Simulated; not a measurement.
Born–Oppenheimer molecular dynamics of a periodic cell of 39 atoms, Ba₈Na₃Re₄O₂₄ (host Ba2NaReO6, host structure Fm-3m, one Na atom removed). It starts from an unrelaxed structure (largest force component 2.55 eV/Å).

Computed with DFT r2SCAN, scalar-relativistic, plane waves, PAW. Settings: accuracy low, cutoff 500 eV, k mesh 1x1x1, fermi-dirac smearing 0.05 eV, no spin polarisation.

- ensemble: NVT, Langevin thermostat
- time step: 1 fs
- steps asked: 130
- set temperature: 500 K
- friction: 0.02 /fs
- seed: 664527

Frames 10 fs apart, positions in Å, forces in eV/Å.

Velocities at 40.0 fs (Å/ps):

```
Na 0.22 0.53 1.83
Ba -1.58 -0.20 0.85
Ba 0.17 4.33 -0.32
Re -0.20 -3.59 -1.94
O -0.49 -5.71 -4.87
O -1.24 5.64 -14.91
O -3.62 1.60 6.35
O -0.25 -5.53 4.87
O -1.81 -2.09 0.54
O 7.01 -4.74 6.29
Na 7.33 -2.78 0.72
Ba -1.12 -0.45 2.48
Ba 0.17 0.50 -3.08
Re 1.38 1.83 -2.77
O -6.14 -3.62 0.06
O 0.76 -4.15 2.22
O -0.55 -1.72 4.46
O -4.85 0.76 -1.76
O 6.81 10.29 3.07
O 3.12 -2.41 0.44
Na -6.93 1.14 0.87
Ba 1.79 1.54 1.13
Ba 0.65 0.37 -2.49
Re -0.89 2.77 2.58
O -8.26 1.54 1.90
O -2.38 3.72 0.59
O 2.23 -0.51 0.58
O -2.39 8.65 7.16
O 2.96 9.15 -0.92
O 3.23 -5.44 5.52
Ba -1.67 1.37 -1.50
Ba -2.31 1.42 -2.39
Re -0.87 -0.42 -1.85
O 2.67 6.25 1.47
O 5.39 2.49 -0.62
O -4.41 -0.37 6.35
O -1.66 -2.92 -2.41
O -1.97 -1.96 3.84
O -2.20 -0.20 2.78
```

```xyz
39
Lattice="8.5897 0.0000 0.0000 0.0000 8.5897 0.0000 0.0000 0.0000 8.5897" Properties=species:S:1:pos:R:3:forces:R:3 time_fs=40.0 energy_less_start_eV=0.231 T=460
Na -0.066 -0.021 -0.023 0.15 0.19 -0.01
Ba 6.283 6.413 6.500 0.33 -0.38 -0.47
Ba 2.164 2.181 2.129 -0.42 -0.35 0.16
Re 4.269 4.265 4.170 0.60 0.58 2.23
O 4.268 4.344 6.162 0.54 -0.11 0.48
O 4.249 6.260 4.222 0.28 -1.52 -0.68
O 4.146 2.364 4.393 0.37 1.07 -0.48
O 2.474 4.436 4.516 0.22 -0.38 -1.00
O 4.389 4.114 2.346 -0.54 0.20 0.20
O 6.120 4.324 4.412 -1.25 -0.17 -0.06
Na 4.250 4.251 -0.075 0.14 0.12 0.00
Ba 2.129 2.139 6.569 -0.19 0.38 -0.60
Ba 6.477 6.424 2.105 -0.02 -0.21 0.33
Re 0.025 -0.014 4.268 0.79 -0.30 0.33
O -0.175 -0.013 6.098 -0.22 -0.16 1.16
O 0.171 1.917 4.495 -0.64 -2.18 -0.91
O 0.171 6.580 4.429 -0.23 2.82 -0.80
O 6.687 -0.144 4.095 1.44 0.61 -0.37
O 0.304 0.013 2.384 -0.90 0.09 0.88
O 1.932 -0.022 4.449 -0.60 -0.23 -0.03
Na 4.290 0.014 4.362 -0.14 -0.10 -0.30
Ba 2.178 6.422 2.161 -0.25 0.31 0.08
Ba 6.421 2.133 6.363 0.24 0.52 0.10
Re -0.037 4.421 0.056 0.32 -0.84 -1.16
O -0.171 4.340 1.929 0.37 0.10 -1.11
O 0.121 6.294 0.095 -0.23 -0.87 0.15
O 0.034 2.452 -0.009 0.00 1.03 -0.11
O 6.617 4.389 0.156 1.08 0.19 -0.54
O -0.180 4.497 6.717 -0.06 -0.33 2.65
O 1.935 4.366 0.069 -1.50 -0.34 0.18
Ba 6.409 2.057 2.105 0.12 0.31 -0.33
Ba 2.088 6.469 6.288 -0.17 -0.47 -0.01
Re 4.250 -0.018 0.010 0.86 -0.14 0.98
O 4.101 0.189 1.926 0.72 -0.29 -0.72
O 4.530 1.889 -0.044 -0.15 -0.57 -0.10
O 4.265 6.653 0.096 -0.15 1.25 0.20
O 2.420 0.100 0.049 -0.63 0.01 -0.69
O 4.251 -0.017 6.740 -0.09 0.00 -0.11
O 6.170 -0.182 0.030 -0.16 0.16 0.51
39
Lattice="8.5897 0.0000 0.0000 0.0000 8.5897 0.0000 0.0000 0.0000 8.5897" Properties=species:S:1:pos:R:3:forces:R:3 time_fs=50.0 energy_less_start_eV=-0.081 T=481
Na -0.058 -0.024 0.021 0.13 0.25 -0.21
Ba 6.264 6.411 6.501 0.56 -0.31 -0.59
Ba 2.168 2.210 2.135 -0.40 -0.40 -0.09
Re 4.258 4.234 4.165 1.22 1.99 2.02
O 4.274 4.307 6.158 0.39 0.59 0.65
O 4.277 6.263 4.057 -0.03 -1.87 0.07
O 4.099 2.423 4.435 0.50 -0.75 -0.83
O 2.474 4.386 4.518 -0.20 0.18 -0.82
O 4.344 4.111 2.337 -0.27 -0.18 0.18
O 6.125 4.278 4.472 -1.53 -0.26 -0.40
Na 4.303 4.223 -0.052 -0.06 0.19 -0.07
Ba 2.117 2.142 6.591 -0.23 0.34 -0.40
Ba 6.483 6.430 2.080 -0.31 -0.10 0.59
Re 0.035 -0.004 4.240 -0.10 -1.33 1.45
O -0.245 -0.052 6.130 0.08 -0.01 0.82
O 0.144 1.814 4.518 -0.43 -0.14 -0.35
O 0.137 6.641 4.427 -0.16 1.93 -0.80
O 6.698 -0.135 4.085 1.12 0.66 -0.55
O 0.333 0.113 2.421 -0.86 -0.22 -0.38
O 1.921 -0.065 4.469 -0.14 -0.08 0.13
Na 4.218 0.033 4.354 0.11 -0.20 -0.37
Ba 2.187 6.431 2.174 -0.01 0.32 0.06
Ba 6.425 2.129 6.332 0.28 0.36 0.20
Re -0.041 4.443 0.081 0.57 -1.19 -1.51
O -0.241 4.339 1.909 0.63 0.11 0.14
O 0.111 6.294 0.104 0.12 -0.18 0.56
O 0.047 2.471 0.008 -0.38 0.77 -0.22
O 6.617 4.470 0.201 0.50 -0.14 -0.93
O -0.159 4.570 6.790 -0.38 -0.64 1.55
O 1.901 4.312 0.098 -0.84 0.08 0.36
Ba 6.392 2.071 2.095 0.11 0.18 -0.45
Ba 2.079 6.484 6.263 -0.34 -0.45 0.08
Re 4.247 -0.021 -0.008 0.39 0.34 1.89
O 4.129 0.244 1.929 0.20 -0.25 -0.95
O 4.572 1.891 -0.067 -0.42 -0.56 -0.25
O 4.250 6.679 0.147 -0.12 0.90 0.08
O 2.392 0.103 0.011 -0.05 0.12 -0.25
O 4.201 -0.047 6.747 0.18 0.03 -0.64
O 6.143 -0.160 0.057 0.17 -0.09 0.26
39
Lattice="8.5897 0.0000 0.0000 0.0000 8.5897 0.0000 0.0000 0.0000 8.5897" Properties=species:S:1:pos:R:3:forces:R:3 time_fs=60.0 energy_less_start_eV=-0.197 T=392
Na -0.043 -0.042 0.047 0.13 0.29 -0.33
Ba 6.252 6.408 6.499 0.63 -0.23 -0.47
Ba 2.190 2.225 2.142 -0.51 -0.25 -0.24
Re 4.258 4.219 4.168 0.50 2.39 0.92
O 4.348 4.344 6.168 -0.49 0.73 0.70
O 4.305 6.135 3.929 0.00 0.02 0.43
O 4.087 2.453 4.443 0.23 -2.42 -0.52
O 2.461 4.385 4.440 -0.63 0.26 0.02
O 4.282 4.076 2.333 0.12 -0.53 -0.20
O 6.057 4.223 4.518 0.41 -0.21 -0.56
Na 4.320 4.204 -0.056 -0.09 0.19 -0.03
Ba 2.113 2.150 6.605 -0.16 0.20 -0.28
Ba 6.490 6.462 2.058 -0.24 -0.22 0.52
Re 0.043 -0.007 4.223 -0.18 -0.82 0.14
O -0.279 -0.084 6.170 0.24 0.08 1.08
O 0.094 1.742 4.557 -0.10 2.19 0.38
O 0.061 6.785 4.404 0.14 -1.59 -0.19
O 6.789 -0.111 4.079 -1.26 0.71 -0.76
O 0.325 0.134 2.396 -0.49 -0.13 -0.42
O 1.894 -0.099 4.497 1.02 0.13 0.06
Na 4.165 0.047 4.344 0.24 -0.18 -0.32
Ba 2.193 6.449 2.185 -0.09 0.05 -0.09
Ba 6.441 2.120 6.312 0.19 0.23 0.33
Re -0.049 4.450 0.084 0.76 -1.76 0.01
O -0.255 4.323 1.902 0.22 0.02 1.12
O 0.106 6.266 0.162 0.43 1.36 0.70
O 0.049 2.511 -0.004 -0.63 -0.06 -0.25
O 6.629 4.536 0.169 -0.47 -0.28 -0.56
O -0.174 4.612 6.894 -0.48 -0.46 -1.51
O 1.848 4.295 0.117 0.44 0.25 0.30
Ba 6.371 2.082 2.078 0.18 0.21 -0.52
Ba 2.080 6.494 6.231 -0.44 -0.43 0.26
Re 4.248 -0.027 -0.019 -0.07 1.60 1.15
O 4.182 0.301 1.886 -0.25 -0.36 -0.11
O 4.563 1.892 -0.113 -0.24 -0.29 -0.38
O 4.238 6.741 0.186 -0.31 -0.64 0.18
O 2.409 0.149 -0.054 -0.69 0.08 0.33
O 4.137 -0.085 6.726 0.69 -0.10 -0.84
O 6.102 -0.165 0.054 1.24 -0.05 -0.03
39
Lattice="8.5897 0.0000 0.0000 0.0000 8.5897 0.0000 0.0000 0.0000 8.5897" Properties=species:S:1:pos:R:3:forces:R:3 time_fs=70.0 energy_less_start_eV=-0.067 T=456
Na -0.036 -0.069 0.039 0.08 0.38 -0.37
Ba 6.259 6.404 6.497 0.61 -0.01 -0.27
Ba 2.219 2.222 2.144 -0.54 0.00 -0.17
Re 4.257 4.223 4.168 -1.14 -0.82 0.49
O 4.396 4.443 6.177 -1.11 0.28 0.54
O 4.275 5.997 3.886 0.35 3.10 -0.17
O 4.088 2.404 4.424 -0.02 -1.22 -0.17
O 2.426 4.403 4.407 -0.22 -0.13 0.44
O 4.253 3.988 2.312 0.33 -0.30 0.16
O 5.999 4.192 4.532 2.10 -0.20 -0.50
Na 4.339 4.176 -0.075 -0.16 0.27 0.06
Ba 2.123 2.154 6.606 -0.17 0.16 -0.38
Ba 6.478 6.490 2.062 -0.03 -0.31 0.20
Re 0.054 -0.003 4.206 -0.48 2.41 0.58
O -0.286 -0.129 6.253 0.56 0.34 -0.23
O 0.007 1.815 4.590 0.28 -0.34 0.14
O -0.029 6.848 4.394 0.38 -2.89 0.00
O 6.804 -0.050 4.044 -1.34 0.64 -0.53
O 0.289 0.147 2.366 -0.07 -0.10 0.43
O 1.927 -0.091 4.503 -0.18 0.19 -0.29
Na 4.133 0.087 4.369 0.50 -0.02 -0.36
Ba 2.201 6.487 2.196 -0.28 -0.32 -0.48
Ba 6.462 2.125 6.299 0.19 0.06 0.28
Re -0.052 4.458 0.076 1.08 -1.47 1.54
O -0.261 4.326 1.955 -0.06 -0.06 -0.25
O 0.135 6.292 0.270 0.23 0.43 0.22
O 0.013 2.544 -0.054 -0.45 -0.12 0.03
O 6.637 4.529 0.108 -0.59 -0.07 0.07
O -0.216 4.620 6.908 0.01 0.14 -1.82
O 1.856 4.292 0.163 0.00 0.22 0.01
Ba 6.361 2.097 2.054 0.28 0.24 -0.31
Ba 2.082 6.520 6.195 -0.40 -0.55 0.59
Re 4.244 -0.034 -0.026 0.15 1.54 0.11
O 4.247 0.325 1.849 -0.48 -0.49 0.49
O 4.516 1.852 -0.149 0.03 0.24 -0.49
O 4.224 6.749 0.251 -0.46 -0.87 0.07
O 2.413 0.163 -0.061 -0.77 -0.12 0.35
O 4.131 -0.116 6.667 0.71 -0.35 0.18
O 6.102 -0.206 0.023 1.09 0.09 -0.19
39
Lattice="8.5897 0.0000 0.0000 0.0000 8.5897 0.0000 0.0000 0.0000 8.5897" Properties=species:S:1:pos:R:3:forces:R:3 time_fs=80.0 energy_less_start_eV=-0.035 T=418
Na -0.016 -0.095 0.032 0.01 0.50 -0.41
Ba 6.276 6.395 6.488 0.64 0.16 -0.44
Ba 2.244 2.220 2.143 -0.64 0.06 -0.18
Re 4.237 4.223 4.177 -0.37 0.02 1.02
O 4.389 4.571 6.205 -1.12 -0.36 -0.57
O 4.234 6.040 3.831 0.56 1.01 0.13
O 4.078 2.347 4.401 -0.10 0.67 0.10
O 2.373 4.413 4.399 0.95 -0.49 0.37
O 4.231 3.948 2.335 0.35 -0.09 0.06
O 6.031 4.156 4.472 0.07 -0.10 -0.56
Na 4.346 4.128 -0.106 -0.19 0.47 0.16
Ba 2.143 2.163 6.589 -0.26 0.04 -0.35
Ba 6.456 6.514 2.069 0.07 -0.32 0.37
Re 0.064 0.019 4.176 -1.98 0.03 1.90
O -0.232 -0.147 6.284 0.52 0.30 -1.34
O -0.018 1.866 4.604 0.47 -1.87 -0.37
O -0.148 6.752 4.325 0.98 1.40 -0.23
O 6.758 0.006 3.982 0.26 0.70 -0.02
O 0.256 0.174 2.354 0.23 -0.03 0.61
O 1.944 -0.084 4.483 -1.28 0.07 -0.68
Na 4.147 0.133 4.363 0.61 -0.30 -0.39
Ba 2.208 6.525 2.191 -0.34 -0.48 -0.49
Ba 6.488 2.134 6.293 0.23 0.00 0.18
Re -0.050 4.468 0.072 1.03 -0.80 0.34
O -0.294 4.321 1.975 0.00 -0.15 -1.24
O 0.192 6.325 0.321 -0.24 -0.92 -0.24
O -0.017 2.553 -0.097 -0.20 0.32 0.21
O 6.642 4.520 0.086 -0.46 0.07 0.27
O -0.266 4.623 6.836 0.56 0.13 0.75
O 1.867 4.305 0.201 -0.54 -0.05 -0.20
Ba 6.366 2.115 2.035 0.38 0.25 -0.06
Ba 2.094 6.533 6.169 -0.43 -0.59 0.62
Re 4.240 -0.034 -0.028 -0.01 0.56 -0.73
O 4.261 0.318 1.844 -0.38 -0.38 0.00
O 4.475 1.813 -0.193 0.21 0.85 -0.18
O 4.195 6.735 0.290 -0.30 0.04 -0.27
O 2.356 0.176 -0.059 0.82 -0.34 0.21
O 4.143 -0.092 6.598 0.44 -0.59 1.62
O 6.151 -0.220 -0.043 -0.53 0.19 0.04
```

Of the whole run (130 fs, mean temperature of the second half 459 K): A run of 0.13 ps of so small a system gives no equilibrium averages. Limits of this set-up: coarse k mesh, odd electron count without spin, low accuracy level.

The run took 30 min on 4 threads of Arm Neoverse V1, with other jobs on the host, peak memory 1.3 GiB.
